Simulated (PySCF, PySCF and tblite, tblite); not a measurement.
# C5H4N2S: telling isomers apart by computed NMR, part 3 of 4

PySCF and tblite. Atoms count from 0.

## Step 18: GFN2-xTB relaxation, isomer E, conformer 1

Job settings and geometry (Å):

```
{"job": {"xc": "GFN2-xTB", "basis": "xTB", "kind": "relax"}, "charge": 0, "multiplicity": 1}
C     -2.134500     0.248600     0.282500
C     -0.744400    -0.158600     0.026500
C      0.457500     0.454100     0.372000
C      1.557300    -0.314300    -0.087100
C      2.938800     0.022300     0.105700
N      4.040500     0.341700     0.260400
N      1.273100    -1.456900    -0.713300
S     -0.370800    -1.618500    -0.777300
H     -2.679800     0.370300    -0.659000
H     -2.183400     1.206100     0.820900
H     -2.669900    -0.493800     0.891300
H      0.516800     1.398500     0.895500
```

Log:

```text
step      E/eV     max force
  0    -592.62184    1.554
  1    -592.65587    3.535
  2    -592.67309    1.756
  3    -592.70338    0.482
  4    -592.70738    0.281
  5    -592.71038    0.304
  6    -592.71353    0.141
  7    -592.71437    0.081
  8    -592.71512    0.060
  9    -592.71550    0.056
 10    -592.71576    0.047
 11    -592.71595    0.047
 12    -592.71615    0.050
 13    -592.71636    0.047
 14    -592.71662    0.052
 15    -592.71691    0.058
 16    -592.71724    0.058
 17    -592.71760    0.050
 18    -592.71791    0.043
 19    -592.71811    0.048
 20    -592.71823    0.040
 21    -592.71823    0.040
 22    -592.71827    0.047
 23    -592.71833    0.043
 24    -592.71836    0.018
 25    -592.71837    0.014
 26    -592.71839    0.006
 27    -592.71840    0.005
 28    -592.71840    0.005
 29    -592.71840    0.005
 30    -592.71841    0.004
```

Relaxing gained 0.097 eV and moved the atoms by 0.04 Å on average (rms).

## Step 19: Shieldings, isomer E, conformer 1: WP04/pcSseg-1 in methanol

Job settings and geometry (Å):

```
{"job": {"xc": "WP04", "basis": "pcSseg-1", "solvent": "methanol", "kind": "nmr", "pop": false}, "charge": 0, "multiplicity": 1}
C     -2.120728     0.261981     0.289327
C     -0.727518    -0.173635     0.029174
C      0.446541     0.439951     0.359192
C      1.549073    -0.334003    -0.086484
C      2.895571     0.040862     0.107736
N      3.974503     0.382784     0.286322
N      1.242881    -1.453293    -0.709287
S     -0.359765    -1.651118    -0.801895
H     -2.665130     0.380484    -0.646973
H     -2.125276     1.210686     0.820664
H     -2.646834    -0.479859     0.889279
H      0.537880     1.374474     0.881021
```

Log:

```text
coarse grid: 11664 points
cycle   1  E = -711.2102383236  dE =  1.384e+00  |g| = 7.286e-01  |ddm| = 3.804e+00
cycle   2  E = -710.9483942441  dE =  2.618e-01  |g| = 1.294e+00  |ddm| = 1.741e+00
cycle   3  E = -711.3066103724  dE = -3.582e-01  |g| = 3.007e-01  |ddm| = 1.219e+00
cycle   4  E = -711.3259773445  dE = -1.937e-02  |g| = 8.679e-02  |ddm| = 2.618e-01
cycle   5  E = -711.3275648824  dE = -1.588e-03  |g| = 3.046e-02  |ddm| = 1.024e-01
cycle   6  E = -711.3277140061  dE = -1.491e-04  |g| = 1.630e-02  |ddm| = 3.521e-02
cycle   7  E = -711.3277760304  dE = -6.202e-05  |g| = 3.952e-03  |ddm| = 1.662e-02
cycle   8  E = -711.3277798057  dE = -3.775e-06  |g| = 7.964e-04  |ddm| = 3.687e-03
final grid: 111264 points
cycle   9  E = -711.3973258030  dE = -4.017e-05  |g| = 6.759e-03  |ddm| = 3.836e-02
cycle  10  E = -711.3973167717  dE =  9.031e-06  |g| = 9.127e-03  |ddm| = 1.220e-02
cycle  11  E = -711.3973365835  dE = -1.981e-05  |g| = 1.539e-03  |ddm| = 7.839e-03
cycle  12  E = -711.3973370415  dE = -4.580e-07  |g| = 5.102e-04  |ddm| = 1.485e-03
cycle  13  E = -711.3973370917  dE = -5.026e-08  |g| = 2.205e-04  |ddm| = 5.394e-04
cycle  14  E = -711.3973371021  dE = -1.035e-08  |g| = 6.211e-05  |ddm| = 1.859e-04
cycle  15  E = -711.3973371028  dE = -7.319e-10  |g| = 2.583e-05  |ddm| = 6.885e-05
converged SCF energy = -711.3973371028

GIAO shielding tensors (ppm)
atom      isotropic    diamagn.    paramagn.     s11        s22        s33       span
  0 C      157.232     245.920     -88.688    139.841    156.987    174.868     35.028
  1 C      -14.262     265.658    -279.920   -102.446    -47.856    107.518    209.964
  2 C       38.917     252.974    -214.057    -40.556     30.108    127.200    167.756
  3 C       31.838     255.312    -223.474    -54.783     49.968    100.328    155.111
  4 C       56.774     259.924    -203.150    -63.572    -51.472    285.366    348.938
  5 N      -32.055     341.857    -373.912   -190.963   -150.431    245.230    436.193
  6 N     -104.951     330.094    -435.045   -373.323   -152.599    211.069    584.391
  7 S       25.349    1060.646   -1035.297   -148.360     65.326    159.081    307.441
  8 H       29.066      27.623       1.442     24.623     27.678     34.896     10.273
  9 H       29.043      29.346      -0.303     23.960     28.404     34.763     10.803
 10 H       29.066      27.273       1.793     24.621     27.680     34.897     10.276
 11 H       24.354      33.873      -9.520     21.775     23.812     27.474      5.700
```

Run time: 17 s. Hardware: 1 thread of Arm Neoverse V1, shared host.

Key values: HOMO -9.04 eV, LUMO -4.02 eV; dipole 8.06 D.

## Step 20: Single-point energy, isomer E, conformer 1: PBE0/def2-SVP in methanol

Changed since step 19:

```diff
@@ -1,2 +1,2 @@
-{"job": {"xc": "WP04", "basis": "pcSseg-1", "solvent": "methanol", "kind": "nmr", "pop": false}, "charge": 0, "multiplicity": 1}
+{"job": {"xc": "PBE0", "basis": "def2-SVP", "solvent": "methanol", "kind": "sp"}, "charge": 0, "multiplicity": 1}
 C     -2.120728     0.261981     0.289327
```

Log:

```text
coarse grid: 11664 points
cycle   1  E = -699.6494998612  dE =  1.469e+00  |g| = 4.466e-01  |ddm| = 4.557e+00
cycle   2  E = -699.5643935400  dE =  8.511e-02  |g| = 7.704e-01  |ddm| = 1.120e+00
cycle   3  E = -699.6949476486  dE = -1.306e-01  |g| = 1.215e-01  |ddm| = 6.584e-01
cycle   4  E = -699.6980907338  dE = -3.143e-03  |g| = 4.124e-02  |ddm| = 1.487e-01
cycle   5  E = -699.6984700242  dE = -3.793e-04  |g| = 1.432e-02  |ddm| = 5.474e-02
cycle   6  E = -699.6985156946  dE = -4.567e-05  |g| = 4.560e-03  |ddm| = 1.841e-02
cycle   7  E = -699.6985206206  dE = -4.926e-06  |g| = 1.627e-03  |ddm| = 7.040e-03
final grid: 111264 points
cycle   8  E = -699.7723427560  dE = -1.319e-05  |g| = 8.865e-03  |ddm| = 3.617e-02
cycle   9  E = -699.7723240664  dE =  1.869e-05  |g| = 1.196e-02  |ddm| = 2.606e-02
cycle  10  E = -699.7723646401  dE = -4.057e-05  |g| = 1.274e-03  |ddm| = 1.605e-02
cycle  11  E = -699.7723649991  dE = -3.590e-07  |g| = 2.825e-04  |ddm| = 1.458e-03
cycle  12  E = -699.7723650166  dE = -1.750e-08  |g| = 8.544e-05  |ddm| = 3.603e-04
cycle  13  E = -699.7723650183  dE = -1.681e-09  |g| = 1.788e-05  |ddm| = 9.800e-05
cycle  14  E = -699.7723650183  dE = -8.072e-11  |g| = 4.999e-06  |ddm| = 3.256e-05
converged SCF energy = -699.7723650183
```

Run time: 7 s. Hardware: 1 thread of Arm Neoverse V1, shared host.

Key values: HOMO -7.81 eV, LUMO -1.71 eV; dipole 7.68 D.

## Step 21: The ensemble, isomer E: properties at WP04/pcSseg-1 in methanol

Job settings and geometry (Å):

```
{"job": {"study": "conf", "smiles": "Cc1cc(C#N)ns1", "search": {"seed": 3689, "n_embed": 45, "ff_keep": 10, "window": 2.5, "nmax": 3, "temps": [250, 298.15, 350], "t_ref": 298.15, "order": 0.0005}, "level": {"nmr": {"xc": "WP04", "basis": "pcSseg-1", "solvent": "methanol"}, "sp": {"xc": "PBE0", "basis": "def2-SVP", "solvent": "methanol"}}, "kind": "conf"}, "charge": 0, "multiplicity": 1}
C     -2.120728     0.261981     0.289327
C     -0.727518    -0.173635     0.029174
C      0.446541     0.439951     0.359192
C      1.549073    -0.334003    -0.086484
C      2.895571     0.040862     0.107736
N      3.974503     0.382784     0.286322
N      1.242881    -1.453293    -0.709287
S     -0.359765    -1.651118    -0.801895
H     -2.665130     0.380484    -0.646973
H     -2.125276     1.210686     0.820664
H     -2.646834    -0.479859     0.889279
H      0.537880     1.374474     0.881021
```

Log:

```text
conformer  sym    E(xTB)   E(DFT)   G(298.15 K)  weight  dipole/D
    1     Cs      0.000    0.000    0.000   1.0000    7.677

mean shielding (ppm) by class
class atoms           250 K   298.15 K      350 K
  0 C  0            157.232    157.232    157.232
  1 C  1            -14.261    -14.261    -14.261
  2 C  2             38.917     38.917     38.917
  3 C  3             31.838     31.838     31.838
  4 C  4             56.774     56.774     56.774
  5 N  5            -32.055    -32.055    -32.055
  6 N  6           -104.951   -104.951   -104.951
  7 S  7             25.349     25.349     25.349
  8 H  8,9,10        29.058     29.058     29.058
  9 H  11            24.354     24.354     24.354
```

The search (ETKDG and KDG, MMFF94s, GFN2-xTB) embedded 45 structures, kept 1 distinct ones after the force field and 1 after xTB; 1 was carried on (window 2.5 kcal/mol at the search's own energies). Energies: PBE0/def2-SVP in methanol with D3(BJ).

Conformer by conformer (298 K):

| no. | group | mirror pair | ΔE xTB | ΔE DFT | ΔG | weight (%) | μ (D) | A, B, C (GHz) |
| --- | --- | --- | --- | --- | --- | --- | --- | --- |
| 1 | Cs | no | 0.00 | 0.00 | 0.00 | 100.0 | 7.68 | 4.29, 1.21, 0.95 |

Energies in kcal/mol. ΔG holds xTB vibrations and rotation, symmetry numbers and mirror pairs.

Shifts against references run at the same level ($^{1}$H TMS 31.98, $^{13}$C TMS 175.9 ppm of shielding), by class of atoms, at 298 K:

| atoms | environment | average |
| --- | --- | --- |
| C1 | substituted aromatic carbon next to the ring sulfur | 190.2 |
| C3 | substituted aromatic carbon next to a ring nitrogen | 144.1 |
| C2 | aromatic CH | 137.0 |
| C4 | nitrile carbon | 119.2 |
| C0 | methyl carbon on an aromatic ring | 18.7 |
| H11 | hydrogen on an aromatic CH | 7.62 |
| H8, H9, H10 | hydrogen on a methyl carbon on an aromatic ring | 2.92 |
| N6 | pyridine-type nitrogen of an azole | -105.0 (σ) |
| N5 | nitrile nitrogen | -32.1 (σ) |
| S7 | aromatic ring sulfur | 25 (σ) |

Effective distances for nuclear Overhauser effects, ⟨r⁻⁶⟩^(−1/6) over all pairs of two classes (Å): H8···H11 3.07.

## Step 22: Shieldings, isomer D, conformer 1: LDA/pcSseg-1 in dimethylsulfoxide

Job settings and geometry (Å):

```
{"job": {"xc": "LDA", "basis": "pcSseg-1", "solvent": "dimethylsulfoxide", "grid": 1, "kind": "nmr", "pop": false}, "charge": 0, "multiplicity": 1}
C     -1.475732    -0.284791     0.113266
C      0.014784    -0.368480     0.000974
C      0.764176    -1.503972    -0.042865
S      2.428406    -1.121441    -0.173746
N      2.157327     0.510592    -0.171995
C      0.874688     0.771943    -0.077543
C      0.403035     2.111985    -0.057165
N     -0.025705     3.179791    -0.036894
H     -1.915197    -1.280721     0.158435
H     -1.890246     0.244215    -0.746636
H     -1.756499     0.265022     1.013250
H      0.422160    -2.524828    -0.005106
```

Log:

```text
final grid: 52344 points
cycle   1  E = -696.5040426340  dE =  1.202e+00  |g| = 5.579e-01  |ddm| = 3.834e+00
cycle   2  E = -696.2880819498  dE =  2.160e-01  |g| = 1.093e+00  |ddm| = 1.649e+00
cycle   3  E = -696.5580528375  dE = -2.700e-01  |g| = 3.111e-01  |ddm| = 1.165e+00
cycle   4  E = -696.5776945027  dE = -1.964e-02  |g| = 8.882e-02  |ddm| = 2.807e-01
cycle   5  E = -696.5793918765  dE = -1.697e-03  |g| = 3.389e-02  |ddm| = 1.170e-01
cycle   6  E = -696.5796368520  dE = -2.450e-04  |g| = 1.211e-02  |ddm| = 3.794e-02
cycle   7  E = -696.5796664779  dE = -2.963e-05  |g| = 5.895e-03  |ddm| = 1.663e-02
cycle   8  E = -696.5796740798  dE = -7.602e-06  |g| = 1.913e-03  |ddm| = 5.831e-03
cycle   9  E = -696.5796749441  dE = -8.643e-07  |g| = 5.831e-04  |ddm| = 2.201e-03
cycle  10  E = -696.5796750230  dE = -7.886e-08  |g| = 1.137e-04  |ddm| = 5.350e-04
cycle  11  E = -696.5796750257  dE = -2.704e-09  |g| = 4.682e-05  |ddm| = 1.545e-04
cycle  12  E = -696.5796750260  dE = -3.040e-10  |g| = 2.892e-05  |ddm| = 5.788e-05
converged SCF energy = -696.5796750260

GIAO shielding tensors (ppm)
atom      isotropic    diamagn.    paramagn.     s11        s22        s33       span
  0 C      169.237     247.327     -78.090    152.514    167.290    187.906     35.392
  1 C       28.691     260.839    -232.148    -37.885     -4.005    127.964    165.849
  2 C       24.391     256.358    -231.966    -62.748     12.093    123.828    186.576
  3 S       25.057    1056.030   -1030.974   -138.480     77.880    135.769    274.249
  4 N     -104.699     328.445    -433.144   -372.603   -153.879    212.385    584.989
  5 C       37.415     255.157    -217.742    -41.221     55.209     98.258    139.479
  6 C       57.790     258.026    -200.237    -58.724    -46.740    278.833    337.557
  7 N      -45.490     344.011    -389.501   -213.411   -159.699    236.639    450.050
  8 H       28.270      28.234       0.036     22.506     27.711     34.594     12.088
  9 H       28.424      28.751      -0.328     23.810     27.043     34.419     10.609
 10 H       28.423      28.760      -0.337     23.808     27.044     34.417     10.609
 11 H       22.598      30.560      -7.962     20.607     21.947     25.240      4.633
```

Run time: 8.1 s. Hardware: 1 thread of Arm Neoverse V1, shared host.

This run: HOMO -6.88 eV, LUMO -2.95 eV; dipole 7.15 D.

## Step 23: Single-point energy, isomer D, conformer 1: OLYP/def2-SVPD in dimethylsulfoxide

Changed since step 22:

```diff
@@ -1,2 +1,2 @@
-{"job": {"xc": "LDA", "basis": "pcSseg-1", "solvent": "dimethylsulfoxide", "grid": 1, "kind": "nmr", "pop": false}, "charge": 0, "multiplicity": 1}
+{"job": {"xc": "OLYP", "basis": "def2-SVPD", "solvent": "dimethylsulfoxide", "kind": "sp"}, "charge": 0, "multiplicity": 1}
 C     -1.475732    -0.284791     0.113266
```

Log:

```text
coarse grid: 11664 points
cycle   1  E = -700.0697625524  dE =  1.161e+00  |g| = 5.182e-01  |ddm| = 8.913e+00
cycle   2  E = -699.8525801747  dE =  2.172e-01  |g| = 1.065e+00  |ddm| = 3.042e+00
cycle   3  E = -700.1212295630  dE = -2.686e-01  |g| = 2.779e-01  |ddm| = 2.108e+00
cycle   4  E = -700.1380407006  dE = -1.681e-02  |g| = 7.528e-02  |ddm| = 5.167e-01
cycle   5  E = -700.1392766749  dE = -1.236e-03  |g| = 3.389e-02  |ddm| = 2.260e-01
cycle   6  E = -700.1395370210  dE = -2.603e-04  |g| = 1.282e-02  |ddm| = 1.109e-01
cycle   7  E = -700.1395749879  dE = -3.797e-05  |g| = 5.652e-03  |ddm| = 5.490e-02
cycle   8  E = -700.1395826184  dE = -7.631e-06  |g| = 1.421e-03  |ddm| = 1.418e-02
final grid: 111264 points
cycle   9  E = -700.2109370984  dE = -2.998e-05  |g| = 1.275e-02  |ddm| = 2.926e-01
cycle  10  E = -700.2108056963  dE =  1.314e-04  |g| = 2.489e-02  |ddm| = 7.757e-02
cycle  11  E = -700.2109761112  dE = -1.704e-04  |g| = 4.974e-03  |ddm| = 5.774e-02
cycle  12  E = -700.2109820169  dE = -5.906e-06  |g| = 9.849e-04  |ddm| = 9.747e-03
cycle  13  E = -700.2109822470  dE = -2.301e-07  |g| = 2.715e-04  |ddm| = 2.103e-03
cycle  14  E = -700.2109822622  dE = -1.520e-08  |g| = 9.446e-05  |ddm| = 6.364e-04
cycle  15  E = -700.2109822646  dE = -2.364e-09  |g| = 2.329e-05  |ddm| = 2.623e-04
cycle  16  E = -700.2109822647  dE = -1.260e-10  |g| = 1.016e-05  |ddm| = 7.201e-05
converged SCF energy = -700.2109822647
```

Run time: 12 s. Hardware: 1 thread of Arm Neoverse V1, shared host.

Key values: HOMO -6.52 eV, LUMO -2.59 eV; dipole 7.00 D.

## Step 24: Averages, isomer D: properties at LDA/pcSseg-1 in dimethylsulfoxide

Job settings and geometry (Å):

```
{"job": {"study": "conf", "smiles": "Cc1csnc1C#N", "search": {"seed": 3689, "n_embed": 45, "ff_keep": 10, "window": 2.5, "nmax": 3, "temps": [250, 298.15, 350], "t_ref": 298.15, "order": 0.0005}, "level": {"nmr": {"xc": "LDA", "basis": "pcSseg-1", "solvent": "dimethylsulfoxide", "grid": 1}, "sp": {"xc": "OLYP", "basis": "def2-SVPD", "solvent": "dimethylsulfoxide"}, "alter": {"geometry": "GFN1-xTB"}, "change": "LDA/pcSseg-1; solvent dimethylsulfoxide; energies OLYP/def2-SVPD; grid level 1; GFN1-xTB geometries"}, "kind": "conf"}, "charge": 0, "multiplicity": 1}
C     -1.475732    -0.284791     0.113266
C      0.014784    -0.368480     0.000974
C      0.764176    -1.503972    -0.042865
S      2.428406    -1.121441    -0.173746
N      2.157327     0.510592    -0.171995
C      0.874688     0.771943    -0.077543
C      0.403035     2.111985    -0.057165
N     -0.025705     3.179791    -0.036894
H     -1.915197    -1.280721     0.158435
H     -1.890246     0.244215    -0.746636
H     -1.756499     0.265022     1.013250
H      0.422160    -2.524828    -0.005106
```

Log:

```text
conformer  sym    E(xTB)   E(DFT)   G(298.15 K)  weight  dipole/D
    1     Cs      0.000    0.000    0.000   1.0000    6.996

mean shielding (ppm) by class
class atoms           250 K   298.15 K      350 K
  0 C  0            169.237    169.237    169.237
  1 C  1             28.692     28.692     28.692
  2 C  2             24.391     24.391     24.391
  3 S  3             25.057     25.057     25.057
  4 N  4           -104.699   -104.699   -104.699
  5 C  5             37.415     37.415     37.415
  6 C  6              57.79      57.79      57.79
  7 N  7             -45.49     -45.49     -45.49
  8 H  8,9,10        28.372     28.372     28.372
  9 H  11            22.598     22.598     22.598
```

Against the first level, at 298 K (shieldings, ppm; largest changes first):

| atoms | WP04/pcSseg-1 in methanol | LDA/pcSseg-1 in dimethylsulfoxide | change |
| --- | --- | --- | --- |
| S3 | 41 | 25 | -16 |
| C2 | 11.8 | 24.4 | +12.6 |
| C0 | 159.2 | 169.2 | +10.0 |
| N7 | -37.1 | -45.5 | -8.4 |
| C5 | 29.9 | 37.4 | +7.5 |
| C1 | 23.6 | 28.7 | +5.1 |
| N4 | -108.6 | -104.7 | +3.9 |
| H8, H9, H10 | 29.23 | 28.37 | -0.85 |
| H11 | 23.42 | 22.60 | -0.82 |
| C6 | 57.1 | 57.8 | +0.7 |

Weights: from PBE0/def2-SVP in methanol energies 1: 100 %; from OLYP/def2-SVPD in dimethylsulfoxide energies 1: 100 % (with a dispersion term where the level has one and the same thermal terms, so they don't follow from the SCF energies alone).

## Step 25: Shieldings, isomer E, conformer 1: revPBE/def2-SVP

Job settings and geometry (Å):

```
{"job": {"xc": "revPBE", "basis": "def2-SVP", "kind": "nmr", "pop": false}, "charge": 0, "multiplicity": 1}
C     -2.120728     0.261981     0.289327
C     -0.727518    -0.173635     0.029174
C      0.446541     0.439951     0.359192
C      1.549073    -0.334003    -0.086484
C      2.895571     0.040862     0.107736
N      3.974503     0.382784     0.286322
N      1.242881    -1.453293    -0.709287
S     -0.359765    -1.651118    -0.801895
H     -2.665130     0.380484    -0.646973
H     -2.125276     1.210686     0.820664
H     -2.646834    -0.479859     0.889279
H      0.537880     1.374474     0.881021
```

Log:

```text
coarse grid: 11664 points
cycle   1  E = -699.9341895759  dE =  1.253e+00  |g| = 5.580e-01  |ddm| = 4.691e+00
cycle   2  E = -699.6211881137  dE =  3.130e-01  |g| = 1.232e+00  |ddm| = 2.059e+00
cycle   3  E = -699.9888323731  dE = -3.676e-01  |g| = 3.409e-01  |ddm| = 1.392e+00
cycle   4  E = -700.0139627736  dE = -2.513e-02  |g| = 9.801e-02  |ddm| = 3.424e-01
cycle   5  E = -700.0157422900  dE = -1.780e-03  |g| = 5.348e-02  |ddm| = 1.795e-01
cycle   6  E = -700.0164113103  dE = -6.690e-04  |g| = 1.981e-02  |ddm| = 8.256e-02
cycle   7  E = -700.0165095896  dE = -9.828e-05  |g| = 8.107e-03  |ddm| = 3.463e-02
cycle   8  E = -700.0165249183  dE = -1.533e-05  |g| = 2.719e-03  |ddm| = 1.114e-02
cycle   9  E = -700.0165267859  dE = -1.868e-06  |g| = 5.862e-04  |ddm| = 4.174e-03
final grid: 111264 points
cycle  10  E = -700.1053454555  dE = -1.282e-06  |g| = 1.379e-02  |ddm| = 5.381e-02
cycle  11  E = -700.1051695636  dE =  1.759e-04  |g| = 2.752e-02  |ddm| = 5.155e-02
cycle  12  E = -700.1053921678  dE = -2.226e-04  |g| = 4.359e-03  |ddm| = 4.129e-02
cycle  13  E = -700.1053976579  dE = -5.490e-06  |g| = 1.123e-03  |ddm| = 6.580e-03
cycle  14  E = -700.1053979195  dE = -2.615e-07  |g| = 4.009e-04  |ddm| = 1.555e-03
cycle  15  E = -700.1053979557  dE = -3.624e-08  |g| = 1.701e-04  |ddm| = 6.595e-04
cycle  16  E = -700.1053979633  dE = -7.596e-09  |g| = 4.578e-05  |ddm| = 2.242e-04
cycle  17  E = -700.1053979636  dE = -2.735e-10  |g| = 3.090e-05  |ddm| = 5.755e-05
converged SCF energy = -700.1053979636

GIAO shielding tensors (ppm)
atom      isotropic    diamagn.    paramagn.     s11        s22        s33       span
  0 C      177.695     246.147     -68.452    163.923    176.103    193.058     29.135
  1 C       27.043     259.785    -232.743    -51.383      2.377    130.133    181.516
  2 C       69.453     252.665    -183.213      1.715     65.240    141.403    139.688
  3 C       61.124     266.945    -205.821     -5.229     65.675    122.924    128.152
  4 C       86.560     272.939    -186.379    -16.113     -5.942    281.735    297.848
  5 N      -14.580     326.298    -340.878   -160.393   -134.460    251.114    411.508
  6 N      -58.918     314.997    -373.916   -318.741    -89.473    231.458    550.199
  7 S      177.437    1056.926    -879.489     53.248    214.846    264.218    210.970
  8 H       29.268      28.368       0.900     24.677     28.134     34.994     10.316
  9 H       29.297      30.128      -0.832     24.144     28.692     35.053     10.909
 10 H       29.268      27.977       1.291     24.674     28.136     34.994     10.319
 11 H       24.726      35.358     -10.632     22.625     23.808     27.745      5.120
```

Wall time 20 s (1 thread of Arm Neoverse V1, shared host).

Key values: HOMO -6.73 eV, LUMO -2.47 eV; dipole 5.76 D.

## Step 26: Single-point energy, isomer E, conformer 1: BHandHLYP/def2-SVP

Changed since step 25:

```diff
@@ -1,2 +1,2 @@
-{"job": {"xc": "revPBE", "basis": "def2-SVP", "kind": "nmr", "pop": false}, "charge": 0, "multiplicity": 1}
+{"job": {"xc": "BHandHLYP", "basis": "def2-SVP", "kind": "sp"}, "charge": 0, "multiplicity": 1}
 C     -2.120728     0.261981     0.289327
```

Log:

```text
coarse grid: 11664 points
cycle   1  E = -699.9226394209  dE =  1.757e+00  |g| = 5.173e-01  |ddm| = 4.429e+00
cycle   2  E = -699.8666036085  dE =  5.604e-02  |g| = 7.720e-01  |ddm| = 1.329e+00
cycle   3  E = -699.9972779175  dE = -1.307e-01  |g| = 8.266e-02  |ddm| = 7.135e-01
cycle   4  E = -699.9983712441  dE = -1.093e-03  |g| = 5.494e-02  |ddm| = 1.668e-01
cycle   5  E = -699.9990917260  dE = -7.205e-04  |g| = 1.631e-02  |ddm| = 7.735e-02
cycle   6  E = -699.9991540177  dE = -6.229e-05  |g| = 4.547e-03  |ddm| = 2.321e-02
cycle   7  E = -699.9991605049  dE = -6.487e-06  |g| = 2.034e-03  |ddm| = 8.883e-03
final grid: 111264 points
cycle   8  E = -700.0569149849  dE = -1.256e-05  |g| = 3.434e-03  |ddm| = 2.546e-02
cycle   9  E = -700.0569127254  dE =  2.260e-06  |g| = 4.601e-03  |ddm| = 1.042e-02
cycle  10  E = -700.0569181287  dE = -5.403e-06  |g| = 5.718e-04  |ddm| = 6.660e-03
cycle  11  E = -700.0569182073  dE = -7.852e-08  |g| = 1.866e-04  |ddm| = 7.062e-04
cycle  12  E = -700.0569182170  dE = -9.712e-09  |g| = 6.773e-05  |ddm| = 3.381e-04
cycle  13  E = -700.0569182187  dE = -1.727e-09  |g| = 2.766e-05  |ddm| = 1.279e-04
cycle  14  E = -700.0569182189  dE = -2.283e-10  |g| = 1.507e-05  |ddm| = 4.817e-05
converged SCF energy = -700.0569182189
```

Wall time 6.3 s (1 thread of Arm Neoverse V1, shared host).

Key values: HOMO -8.80 eV, LUMO -0.74 eV; dipole 6.02 D.

(Part 3 of 4 ends here.)
